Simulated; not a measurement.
# CsHfSc: a trial structure relaxed, part 3 of 3

Aim: relax a trial structure of CsHfSc and see where it ends.

DFT PBE, scalar-relativistic, plane waves, PAW. The steps go on from the part before.

### 4 Relaxation on the finer mesh

The end of the coarse run is made exact in the group found at a tolerance of 0.06 Å and reduced to its primitive cell.

input.yaml

```yaml
crystal:
  lattice:
    - [4.959484917, 0.0, 0.0]
    - [0.0, 4.959484917, 0.0]
    - [0.0, 0.0, 5.3392676868]
  atoms:
    - { symbol: Cs, position: [0.0, 0.0, 0.0] }
    - { symbol: Hf, position: [0.5, 0.5, 0.0] }
    - { symbol: Sc, position: [0.5, 0.5, 0.5] }
basis:
  ecutwfc: 420
kpoints:
  mp_grid: { grid: [10, 10, 10] }
hamiltonian:
  xc: pbe
scf:
  occupations: { method: gaussian, width: 0.1 }
output:
  forces: true
  stress: true
  eigenvalues: true
relax:
  adjacent_minimum: "off"
  f_tol: 0.01
  max_steps: 80
  cell: { stress_tol: 0.05 }
```

On the command line:

```bash
dft run input.yaml --threads 1 --pin off --max-ram 2560MiB --backend cpu --events-out ev --progress --plain --runs-dir out
```

Standard output:

```text
Warning: RAYON_NUM_THREADS=1 ignored (pool sized by the plan → 1); use --threads N
Engine: dft, aarch64-unknown-linux-gnu
Pseudopotentials: kind: paw
Pseudopotential: Cs, paw, valence charge 9, recommended cutoff 420 eV (normal), Cs.paw
Pseudopotential: Hf, paw, valence charge 26, recommended cutoff 420 eV (normal), Hf.paw
Pseudopotential: Sc, paw, valence charge 11, recommended cutoff 420 eV (normal), Sc.paw
Functional definition: PBE
  parameter kappa = 0.804
  parameter beta = 0.06672455060314922
  exchange = pbe_x(kappa = kappa, mu = beta*pi^2/3)
  correlation = pbe_c(beta = beta)
Crystal: 3 atoms, lattice volume = 131.327 Å³
Basis set: ecut = 420 eV, 2597 PW (Γ), exchange–correlation on 72×72×72 points (8 copies of the dense FFT grid, shifted against one another)
Bands: 28, of which v1, the nominal top of the filled ones, is band 23 counted from 1 (22 counted from 0)
Symmetry: 16 space group operations
Space group: P4/mmm (ITA 123), of the structure as read, at distance tolerance 5.1e-5 Å
k-points: 126 of 1000
Non-local potential: Cs, projectors of the file, l = 0: 3, l = 1: 2, l = 2: 2, l = 3: 2
Non-local potential: Hf, projectors of the file, l = 0: 3, l = 1: 2, l = 2: 2, l = 3: 3
Non-local potential: Sc, projectors of the file, l = 0: 3, l = 1: 2, l = 2: 3, l = 3: 1
PAW form: soft (Blöchl's): semilocal exchange-correlation on the pseudo side does not see the compensation charge
PAW one-centre angular grid: Cs, 194 points (default); XC on 64 Gauss nodes
PAW one-centre angular grid: Hf, 590 points (default); XC on 64 Gauss nodes
PAW one-centre angular grid: Sc, 590 points (default); XC on 64 Gauss nodes
Initial density: superposition of atomic densities (neutral atoms: chi_scale 0, normalization atom), corrected by the library's trained network
Initial wavefunctions: pseudopotential atomic-orbital guess
Functional: x = pbe(κ = 0.804, μ = 0.2195149727645171), c = pbe(β = 0.06672455060314922)
SCF iter   1: F=—  HF=-23522.484185 eV  |F-HF|=—  |Δ(HF+E_count)|=         —  Δρ=4.49e-3  dr2=2.60e-2  ethr=1.77e-3  ⟨swp⟩=5.7  Hψ=13320  notcnv=0
preconditioner: auto → LDOS  [metal: Δε(μ)=0.019 eV  Ē_g=9.377 eV  σ=0.100 eV  W_gap=0.10  n_scr=26 (ndim 8)  ℏωp=17.1 eV  f_vac=0.046  D(μ)=5.37/eV (n_scr^D=40)  β→1.0]
SCF iter   2: F=—  HF=-23522.484265 eV  |F-HF|=—  |Δ(HF+E_count)|=   7.93e-5  Δρ=1.10e-3  dr2=1.90e-3  ethr=5.65e-5  ⟨swp⟩=2.6  Hψ=6724  notcnv=0
SCF iter   3: F=—  HF=-23522.485054 eV  |F-HF|=—  |Δ(HF+E_count)|=   7.89e-4  Δρ=6.34e-4  dr2=8.07e-4  ethr=4.14e-6  ⟨swp⟩=2.0  Hψ=6420  notcnv=0
SCF iter   4: F=—  HF=-23522.484853 eV  |F-HF|=—  |Δ(HF+E_count)|=   2.00e-4  Δρ=3.15e-4  dr2=1.08e-4  ethr=1.76e-6  ⟨swp⟩=2.0  Hψ=6431  notcnv=0
SCF iter   5: F=—  HF=-23522.484763 eV  |F-HF|=—  |Δ(HF+E_count)|=   9.00e-5  Δρ=1.03e-4  dr2=1.95e-5  ethr=2.36e-7  ⟨swp⟩=2.0  Hψ=6425  notcnv=0
SCF iter   6: F=—  HF=-23522.484766 eV  |F-HF|=—  |Δ(HF+E_count)|=   2.11e-6  Δρ=3.03e-5  dr2=2.06e-6  ethr=4.25e-8  ⟨swp⟩=2.0  Hψ=5293  notcnv=0
SCF iter   7: F=—  HF=-23522.484766 eV  |F-HF|=—  |Δ(HF+E_count)|=   7.95e-7  Δρ=9.53e-6  dr2=2.21e-7  ethr=4.49e-9  ⟨swp⟩=2.0  Hψ=4087  notcnv=0
SCF iter   8: F=-23522.484766 eV  HF=-23522.484766 eV  |F-HF|=6.92e-9  |Δ(HF+E_count)|=   3.52e-8  Δρ=2.67e-6  dr2=1.43e-8  ethr=2.17e-10  ⟨swp⟩=5.6  Hψ=13541  notcnv=0
SCF 1 converged in 8 iterations: F = -23522.484766 eV  dr2 = 1.43e-8
relax step   1: F+E_penalty+E_count = -23522.48476634 eV  Δ(F+E_penalty+E_count) = +0.000e0 eV  max|allowed force component| = 5.377e-29 eV/Å  Δτ_max = 0.0000 Å  P = +0.185 GPa  Ω = 131.327 Å³  (8 SCF iters, dr2 threshold 1.00e-7 eV, accepted)
Crystal: 3 atoms, lattice volume = 131.975 Å³
Initial density: handed on by an earlier stage of this run
Initial wavefunctions: those handed on with the density
iter 1 solved again at ethr=7.05e-6 eV; its pass at ethr=3.10e-3 eV (dr2=3.24e-3 eV) is discarded
SCF iter   1: F=—  HF=-23522.487331 eV  |F-HF|=—  |Δ(HF+E_count)|=         —  Δρ=1.01e-3  dr2=3.48e-3  ethr=7.05e-6  ⟨swp⟩=2.0  Hψ=17412  notcnv=0
preconditioner: auto → LDOS  [metal: Δε(μ)=0.003 eV  Ē_g=9.413 eV  σ=0.100 eV  W_gap=0.02  n_scr=26 (ndim 8)  ℏωp=17.1 eV  f_vac=0.049  D(μ)=5.41/eV (n_scr^D=40)  β→1.0]
SCF iter   2: F=—  HF=-23522.486756 eV  |F-HF|=—  |Δ(HF+E_count)|=   5.75e-4  Δρ=4.57e-4  dr2=3.14e-4  ethr=7.05e-6  ⟨swp⟩=2.0  Hψ=3985  notcnv=0
SCF iter   3: F=—  HF=-23522.486707 eV  |F-HF|=—  |Δ(HF+E_count)|=   4.91e-5  Δρ=1.67e-4  dr2=8.90e-5  ethr=6.83e-7  ⟨swp⟩=2.0  Hψ=6446  notcnv=0
SCF iter   4: F=—  HF=-23522.486701 eV  |F-HF|=—  |Δ(HF+E_count)|=   5.54e-6  Δρ=1.19e-4  dr2=4.07e-5  ethr=1.94e-7  ⟨swp⟩=2.0  Hψ=6417  notcnv=0
SCF iter   5: F=—  HF=-23522.486685 eV  |F-HF|=—  |Δ(HF+E_count)|=   1.63e-5  Δρ=3.15e-5  dr2=3.24e-6  ethr=8.84e-8  ⟨swp⟩=2.1  Hψ=6081  notcnv=0
SCF iter   6: F=-23522.486685 eV  HF=-23522.486685 eV  |F-HF|=1.98e-7  |Δ(HF+E_count)|=   1.72e-8  Δρ=1.05e-5  dr2=2.64e-7  ethr=6.52e-10  ⟨swp⟩=3.9  Hψ=14844  notcnv=0
SCF 2 converged in 6 iterations: F = -23522.486685 eV  dr2 = 2.64e-7
relax step   2: F+E_penalty+E_count = -23522.48668456 eV  Δ(F+E_penalty+E_count) = -1.918e-3 eV  max|allowed force component| = 9.598e-30 eV/Å  Δτ_max = 0.0000 Å  P = +0.029 GPa  Ω = 131.975 Å³  energy of the carried Pulay correction = -4.874e-5 eV  (6 SCF iters, dr2 threshold 3.00e-7 eV, accepted)
Crystal: 3 atoms, lattice volume = 132.072 Å³
Basis set: ecut = 420 eV, 2599 PW (Γ), exchange–correlation on 72×72×72 points (8 copies of the dense FFT grid, shifted against one another)
iter 1 solved again at ethr=2.33e-6 eV; its pass at ethr=3.10e-3 eV (dr2=1.07e-3 eV) is discarded
SCF iter   1: F=—  HF=-23522.487292 eV  |F-HF|=—  |Δ(HF+E_count)|=         —  Δρ=6.07e-4  dr2=1.23e-3  ethr=2.33e-6  ⟨swp⟩=2.0  Hψ=17257  notcnv=0
preconditioner: auto → LDOS  [metal: Δε(μ)=0.003 eV  Ē_g=9.418 eV  σ=0.100 eV  W_gap=0.02  n_scr=26 (ndim 8)  ℏωp=17.1 eV  f_vac=0.049  D(μ)=5.48/eV (n_scr^D=40)  β→1.0]
SCF iter   2: F=—  HF=-23522.487104 eV  |F-HF|=—  |Δ(HF+E_count)|=   1.88e-4  Δρ=2.72e-4  dr2=1.20e-4  ethr=2.33e-6  ⟨swp⟩=2.0  Hψ=3967  notcnv=0
SCF iter   3: F=—  HF=-23522.487086 eV  |F-HF|=—  |Δ(HF+E_count)|=   1.80e-5  Δρ=1.05e-4  dr2=3.36e-5  ethr=2.60e-7  ⟨swp⟩=2.0  Hψ=6444  notcnv=0
SCF iter   4: F=—  HF=-23522.487083 eV  |F-HF|=—  |Δ(HF+E_count)|=   3.06e-6  Δρ=5.44e-5  dr2=8.64e-6  ethr=7.31e-8  ⟨swp⟩=2.1  Hψ=5319  notcnv=0
SCF iter   5: F=—  HF=-23522.487080 eV  |F-HF|=—  |Δ(HF+E_count)|=   3.15e-6  Δρ=1.52e-5  dr2=6.86e-7  ethr=1.88e-8  ⟨swp⟩=2.0  Hψ=5667  notcnv=0
SCF iter   6: F=-23522.487080 eV  HF=-23522.487080 eV  |F-HF|=3.76e-8  |Δ(HF+E_count)|=   7.85e-8  Δρ=5.55e-6  dr2=7.60e-8  ethr=2.17e-10  ⟨swp⟩=3.3  Hψ=14131  notcnv=0
the search or the solves at the SCF's close seem to have found levels that the self-consistency loop had missed (the run counts 1). By its estimate they hold under 1e-12 electrons; where the run keeps them, the occupations were computed again with them
SCF 3 converged in 6 iterations: F = -23522.487080 eV  dr2 = 7.60e-8
relax step   3: F+E_penalty+E_count = -23522.48708027 eV  Δ(F+E_penalty+E_count) = -3.957e-4 eV  max|allowed force component| = 3.418e-29 eV/Å  Δτ_max = 0.0000 Å  P = -0.040 GPa  Ω = 132.072 Å³  energy of the carried Pulay correction = -5.633e-5 eV  (6 SCF iters, dr2 threshold 9.98e-8 eV, accepted)
Crystal: 3 atoms, lattice volume = 131.507 Å³
Basis set: ecut = 420 eV, 2567 PW (Γ), exchange–correlation on 72×72×72 points (8 copies of the dense FFT grid, shifted against one another)
iter 1 solved again at ethr=4.31e-7 eV; its pass at ethr=3.10e-3 eV (dr2=1.98e-4 eV) is discarded
SCF iter   1: F=—  HF=-23522.487305 eV  |F-HF|=—  |Δ(HF+E_count)|=         —  Δρ=2.52e-4  dr2=2.18e-4  ethr=4.31e-7  ⟨swp⟩=2.1  Hψ=17843  notcnv=0
preconditioner: auto → LDOS  [metal: Δε(μ)=0.006 eV  Ē_g=9.418 eV  σ=0.100 eV  W_gap=0.03  n_scr=26 (ndim 8)  ℏωp=17.1 eV  f_vac=0.048  D(μ)=5.49/eV (n_scr^D=40)  β→1.0]
SCF iter   2: F=—  HF=-23522.487282 eV  |F-HF|=—  |Δ(HF+E_count)|=   2.34e-5  Δρ=9.27e-5  dr2=2.20e-5  ethr=4.31e-7  ⟨swp⟩=2.0  Hψ=4277  notcnv=0
SCF iter   3: F=—  HF=-23522.487281 eV  |F-HF|=—  |Δ(HF+E_count)|=   7.74e-7  Δρ=6.33e-5  dr2=6.24e-6  ethr=4.79e-8  ⟨swp⟩=2.0  Hψ=6444  notcnv=0
SCF iter   4: F=—  HF=-23522.487279 eV  |F-HF|=—  |Δ(HF+E_count)|=   1.62e-6  Δρ=2.58e-5  dr2=1.75e-6  ethr=1.36e-8  ⟨swp⟩=2.0  Hψ=6446  notcnv=0
SCF iter   5: F=—  HF=-23522.487279 eV  |F-HF|=—  |Δ(HF+E_count)|=   5.10e-7  Δρ=6.78e-6  dr2=7.01e-8  ethr=3.80e-9  ⟨swp⟩=2.0  Hψ=6442  notcnv=0
SCF iter   6: F=-23522.487279 eV  HF=-23522.487279 eV  |F-HF|=8.44e-10  |Δ(HF+E_count)|=   2.57e-8  Δρ=1.19e-6  dr2=2.99e-9  ethr=1.89e-11  ⟨swp⟩=3.1  Hψ=13715  notcnv=0
SCF 4 converged in 6 iterations: F = -23522.487279 eV  dr2 = 2.99e-9
relax step   4: F+E_penalty+E_count = -23522.48727865 eV  Δ(F+E_penalty+E_count) = -1.984e-4 eV  max|allowed force component| = 4.533e-28 eV/Å  Δτ_max = 0.0000 Å  P = -0.012 GPa  Ω = 131.507 Å³  energy of the carried Pulay correction = -1.446e-5 eV  (6 SCF iters, dr2 threshold 8.70e-9 eV, accepted)
Basis set: ecut = 420 eV, 2567 PW (Γ), exchange–correlation on 72×72×80 points (8 copies of the dense FFT grid, shifted against one another)
Initial wavefunctions: pseudopotential atomic-orbital guess (no wavefunctions were taken with the density)
iter 1 solved again at ethr=3.23e-7 eV; its pass at ethr=3.10e-3 eV (dr2=1.49e-4 eV) is discarded
SCF iter   1: F=—  HF=-23522.487322 eV  |F-HF|=—  |Δ(HF+E_count)|=         —  Δρ=7.24e-6  dr2=1.02e-8  ethr=3.23e-7  ⟨swp⟩=3.0  Hψ=22383  notcnv=0
eigensolver tolerance schedule: the retry pair's looser diagonalisation over-reported the residual by 14589.93 of it (diagonalisation noise at an unbounded share of the residual, at the tolerance the schedule requests for it); recorded, not acted on — ethr = c·dr2/N_el stays at c = 1.0e-1
preconditioner: auto → LDOS  [metal: Δε(μ)=0.004 eV  Ē_g=9.418 eV  σ=0.100 eV  W_gap=0.03  n_scr=26 (ndim 8)  ℏωp=17.1 eV  f_vac=0.051  D(μ)=5.50/eV (n_scr^D=40)  β→1.0]
SCF iter   2: F=—  HF=-23522.487295 eV  |F-HF|=—  |Δ(HF+E_count)|=   2.71e-5  Δρ=1.13e-6  dr2=2.76e-9  ethr=2.22e-11  ⟨swp⟩=3.1  Hψ=8334  notcnv=0
SCF iter   3: F=—  HF=-23522.487295 eV  |F-HF|=—  |Δ(HF+E_count)|=  8.00e-11  Δρ=6.13e-7  dr2=4.21e-10  ethr=6.00e-12  ⟨swp⟩=2.0  Hψ=6454  notcnv=0
SCF iter   4: F=—  HF=-23522.487295 eV  |F-HF|=—  |Δ(HF+E_count)|=  4.15e-10  Δρ=2.81e-7  dr2=1.06e-10  ethr=1.00e-12  ⟨swp⟩=2.0  Hψ=6442  notcnv=0
SCF iter   5: F=-23522.487295 eV  HF=-23522.487295 eV  |F-HF|=7.28e-12  |Δ(HF+E_count)|=  7.28e-12  Δρ=1.16e-7  dr2=2.52e-11  ethr=1.00e-12  ⟨swp⟩=6.0  Hψ=16153  notcnv=0
SCF 5 converged in 5 iterations: F = -23522.487295 eV  dr2 = 2.52e-11
relax step   5: F+E_penalty+E_count = -23522.48729456 eV  Δ(F+E_penalty+E_count) = -1.590e-5 eV  max|allowed force component| = 4.269e-28 eV/Å  Δτ_max = 0.0000 Å  P = -0.012 GPa  Ω = 131.507 Å³  stress off target by 1.97e-2 GPa  SCF on the basis re-selected at this cell (its energy is not comparable with the rows above)  (5 SCF iters)
basis re-selected at this cell: Δ(F+E_penalty+E_count) = -1.590e-5 eV, ΔP = -0.000 GPa vs the last step (what re-selecting the basis moved, of the pressure what is left beyond the Pulay correction that the steps carried, after the strain that the cell walked since its last selection, with what the two solves' SCF thresholds leave and, on support functions, any second-order correction that the steps lacked; it is no measure of the basis error at this ecutwfc). The dense FFT grid was sized anew with the basis: this SCF ran on 36×36×40 points, the steps before it on 36×36×36, so part of this shift can come from that change (see relax.cell in the input reference). This SCF's stress stands 1.97e-2 GPa from its target on what of the cell is left free (relax.cell.stress_tol is 5.00e-2 GPa) and its largest allowed force component is 4.27e-28 eV/Å (relax.f_tol is 1.00e-2 eV/Å): within both
SCF converged after 5 iterations
Free energy (F): -23522.487295 eV
Harris-Foulkes:  -23522.487295 eV  (|F-HF|=7.28e-12)
Internal energy: -23522.459815 eV  (E = F + TS)
E sigma→0 (E₀):  -23522.473555 eV
Entropy (-TS):   -0.027480 eV (-9.160 meV/atom)
Fermi energy:    6.775226 eV
--- Per-component energies (eV) ---
  E_band       = -550.784675
  E_kinetic    = 829.387634
  E_local      = -9797.718872  (includes V_loc(G=0)·N_el)
  E_nonlocal   = -1128.484907
  E_hartree    = 4390.446611
  E_xc         = -575.972256
  E_vxc        = -518.161326  (∫ρ·V_xc dr)
  E_paw        = -12950.930836  (= ΣΔE_a)
  E_vpaw       = 1283.299202  (= ΣTr[D̂ρ^β])
  E_aug_tail   = 0.000007  (compensation charges beyond the density's cutoff)
  E_ewald      = -4289.187195
  E_smearing   = -0.027480  (= −TS)
  E_closure    = 0.000000  (closes the sum)
  Σ components = -23522.487295   (vs F -23522.487295, Δ=0.00e0)
--- Forces (eV/Å), atoms counted from 1 ---
  atom   1  Cs     0.00000000     0.00000000     0.00000000
  atom   2  Hf     0.00000000    -0.00000000    -0.00000000
  atom   3  Sc    -0.00000000    -0.00000000     0.00000000
  max |Σ_I F_I| component: 5.08e-28 eV/Å
--- Stress (GPa, compression-positive) ---
       -0.019675       0.000000      -0.000000
        0.000000      -0.019675      -0.000000
       -0.000000      -0.000000       0.002816
  P = ⅓ Tr σ = -0.0122 GPa (-0.122 kbar)
--- Band table (eV; the first three rows and the last of 126) ---
  k-point 0: bands = ["-55.6764", "-42.9154", "-24.4807", "-24.4807", "-24.2543", "-21.6694", "-21.6694", "-21.2290", "-15.4334", "-5.7944", "-5.7944", "-5.6526", "-5.6322", "-5.5986", "-5.5986", "-5.5919", "-2.3585", "-2.3585", "-2.1982", "3.0862", "5.8650", "6.0286", "6.2362", "6.2362", "6.9277", "7.0763", "8.4716", "8.8534"]
  k-point 1: bands = ["-55.6764", "-42.9155", "-24.4805", "-24.4805", "-24.2420", "-21.6697", "-21.6697", "-21.2463", "-15.4331", "-5.7944", "-5.7944", "-5.6526", "-5.6322", "-5.5988", "-5.5988", "-5.5927", "-2.3578", "-2.3578", "-2.2094", "3.1675", "5.8917", "6.1132", "6.2914", "6.2914", "6.9445", "6.9778", "8.4094", "8.8236"]
  k-point 2: bands = ["-55.6763", "-42.9160", "-24.4801", "-24.4801", "-24.2093", "-21.6705", "-21.6705", "-21.2921", "-15.4324", "-5.7944", "-5.7944", "-5.6527", "-5.6322", "-5.5992", "-5.5992", "-5.5945", "-2.3560", "-2.3560", "-2.2383", "3.3972", "5.9668", "6.3301", "6.4536", "6.4536", "6.7429", "6.9908", "8.2442", "8.7435"]
  k-point 125: bands = ["-55.6762", "-42.9172", "-24.4811", "-24.4811", "-24.1184", "-21.6739", "-21.6739", "-21.4166", "-15.4096", "-5.7929", "-5.7929", "-5.6533", "-5.6318", "-5.6009", "-5.6009", "-5.5989", "-2.5721", "-2.5721", "-2.2327", "5.2621", "6.1039", "6.1039", "7.4094", "7.4922", "7.5403", "7.5403", "7.9599", "8.1325"]
--- Relaxed structure (4 steps of the walk, 4 accepted, 1 SCFs on fresh bases) ---
  F+E_penalty+E_count = -23522.48729456 eV   max|allowed force component| = 4.269e-28 eV/Å   (the final SCF, on the basis selected at the relaxed cell)
  cell:  # Å, volume = 131.5070 Å³
    - [4.938396823616243, 9.395692241766582e-35, 0.0]
    - [9.395692241766582e-35, 4.938396823616243, 0.0]
    - [0.0, 0.0, 5.392334589732141]
  atoms:
    - { symbol: Cs, position: [-2.6798998314802875e-36, -5.056414776377903e-37, 0.0] }
    - { symbol: Hf, position: [0.5, 0.5, 0.0] }
    - { symbol: Sc, position: [0.5, 0.5, 0.5000000000000001] }
```

It took 1.9 min on 1 thread of Arm Neoverse V2, shared host; peak memory 0.67 GiB.

Relaxation path:

| step | energy from step 1 (eV/cell) | largest force component (eV/Å) | pressure (GPa) | volume (Å³) |
| --- | --- | --- | --- | --- |
| 1 | 0.0000 | 0.0000 | 0.19 | 131.33 |
| 2 | -0.0019 | 0.0000 | 0.03 | 131.97 |
| 3 | -0.0023 | 0.0000 | -0.04 | 132.07 |
| 4 | -0.0025 | 0.0000 | -0.01 | 131.51 |
| 5 | -0.0025 | 0.0000 | -0.01 | 131.51 |

Step 1 is the start. Step 5 repeats the geometry before it on a plane-wave basis chosen anew for that cell, so its energy need not be comparable with the rows above.

|  | before | after | change |
| --- | --- | --- | --- |
| a (Å) | 4.959 | 4.938 | -0.4 % |
| b (Å) | 4.959 | 4.938 | -0.4 % |
| c (Å) | 5.339 | 5.392 | +1.0 % |
| volume (Å³/atom) | 43.78 | 43.84 | +0.1 % |
| shortest distance (Å) | 2.670 | 2.696 | +1.0 % |
| space group (0.01 Å) | P4/mmm | P4/mmm | same |

Forces and stress were held to the start's 16 operations: a distortion of lower symmetry was not tested.

### 5 Results

This closing draws on all 3 parts. Changes of volume or cell count from the first structure of part 1.

| quantity | value |
| --- | --- |
| symmetry at the end (tolerance 0.05 Å) | space group P4/mmm (No. 123) |
| conventional cell | a = 4.938 Å, b = 4.938 Å, c = 5.392 Å, α = 90.00°, β = 90.00°, γ = 90.00° |
| volume | 43.84 Å³/atom |
| energy over the elements | +1.82 eV/atom |
| gap on the mesh | none (metal) |

The symmetry goes from space group Cmmm (No. 65) to space group P4/mmm (No. 123), and the volume per atom grows by 23.9 % from the first guess. The formation energy is positive, so the separate elements lie lower. No finished test with a distortion of lower symmetry is shown, so the end may be a saddle point. Spin-orbit coupling is left out for Hf.
